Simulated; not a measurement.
This script for a ladder of methods at one geometry of C2H8AlN, SMILES C[CH2][AlH][NH2] with the program through its Python package holds a mistake.

`methods_c2h8aln.py`:
```python
# -*- coding: utf-8 -*-
"""One geometry of C2H8AlN, method by method."""

from pathlib import Path
import logging
import sys

import dft as az
import numpy as np

logging.basicConfig(stream=sys.stdout, format="%(name)s: %(message)s")
logger = logging.getLogger("calc")
logger.setLevel(logging.INFO)

GEOMETRY = """
C    -1.02140    1.12570    0.02110
C     0.03230    0.61600    0.89720
Al    1.25660   -0.54430   -0.15190
N     0.69740   -2.08600   -1.03590
H    -1.66240    0.33270   -0.44500
H    -1.74620    1.82700    0.61220
H    -0.61020    1.78670   -0.80530
H     0.65210    1.47490    1.33340
H    -0.40640    0.03400    1.75960
H     2.84150   -0.17220   -0.20320
H    -0.13760   -1.76990   -1.65970
H     0.18130   -2.67980   -0.28850
"""

geometry = az.Crystal.molecule()
for line in GEOMETRY.strip().splitlines():
    symbol, *xyz = line.split()
    geometry = geometry.atom(symbol, [float(v) for v in xyz])

model = (
    geometry.calculation()
    .basis(gaussian="def2-SVP")
    .occupations("fermi_dirac", width=0.1)
)

logger.info("functional    E (Ha)        dipole (D)   HOMO (eV)  LUMO (eV)")
for name in ["b3lyp", "lc_wpbe", "r2scan", "cam_b3lyp"]:
    rep = model.functional(name).forces().orbitals().run(threads=1, pin="off", runs_dir="runs").report
    lines = Path(rep["orbitals_path"]).read_text().splitlines()
    field_of = lambda key: [line.split("=")[1].strip() for line in lines if line.startswith(key)]
    orbitals = [(27.211386 * float(e), s, float(n)) for e, s, n in zip(field_of("Ene="), field_of("Spin="), field_of("Occup="))]
    homo = max(e for e, _, n in orbitals if n > 0.5)
    lumo = min(e for e, _, n in orbitals if n < 0.5)
    dipole = 4.803205 * np.linalg.norm(rep["charge_distribution"]["dipole_moment_e_ang"])
    logger.info(f"{name:10s} {rep['free_energy_ev'] / 27.211386246:14.6f} {dipole:9.3f} {homo:11.3f} {lumo:10.3f}")
```

```console
$ python methods_c2h8aln.py
calc: functional    E (Ha)        dipole (D)   HOMO (eV)  LUMO (eV)
Traceback (most recent call last):
  File "methods_c2h8aln.py", line 43, in <module>
    rep = model.functional(name).forces().orbitals().run(threads=1, pin="off", runs_dir="runs").report
          ~~~~~~~~~~~~~~~~~~~~~~~~~~~~~~~~~~~~~~~~~~~~~~^^^^^^^^^^^^^^^^^^^^^^^^^^^^^^^^^^^^^^^
  ...
dft.RefusalError: invalid value for `basis.gaussian`: such a run doesn't read scf.occupations; remove what it names
$ echo $?
1
```
(Library frames cut from the traceback.)

Why does it end like this?

The fault: in this program a Gaussian-basis run takes no smearing. The change:

```diff
--- before
+++ after
@@ -34,7 +34,3 @@
 
-model = (
-    geometry.calculation()
-    .basis(gaussian="def2-SVP")
-    .occupations("fermi_dirac", width=0.1)
-)
+model = geometry.calculation().basis(gaussian="def2-SVP")
```

With that change:

```console
$ python methods_c2h8aln.py
calc: functional    E (Ha)        dipole (D)   HOMO (eV)  LUMO (eV)
calc: b3lyp         -378.052156     1.943      -6.495     -1.151
calc: lc_wpbe       -377.862903     2.082      -9.452      1.156
calc: r2scan        -377.912283     1.978      -5.697     -1.397
calc: cam_b3lyp     -377.949383     1.987      -8.076      0.009
```

What to keep in mind:
- Total energies depend on the basis set; only differences at equal settings carry meaning.
- The geometry is a force-field or estimated start, not a minimum of this method, and the basis set is short of its limit. A lower total doesn't mark the better method: functionals have no common bound, and MP2 and coupled cluster aren't variational.
- b3lyp holds the VWN-RPA fit, as in Gaussian; the form of ORCA and Turbomole is b3lyp5.
- Levels such as HOMO and LUMO are orbital energies: with these approximate functionals they aren't the ionisation energy and electron affinity, and their gap isn't the fundamental gap.
- Hardware and time: 19 s on 1 thread of Arm Neoverse V1, with other jobs on the host, peak memory 0.3 GiB.
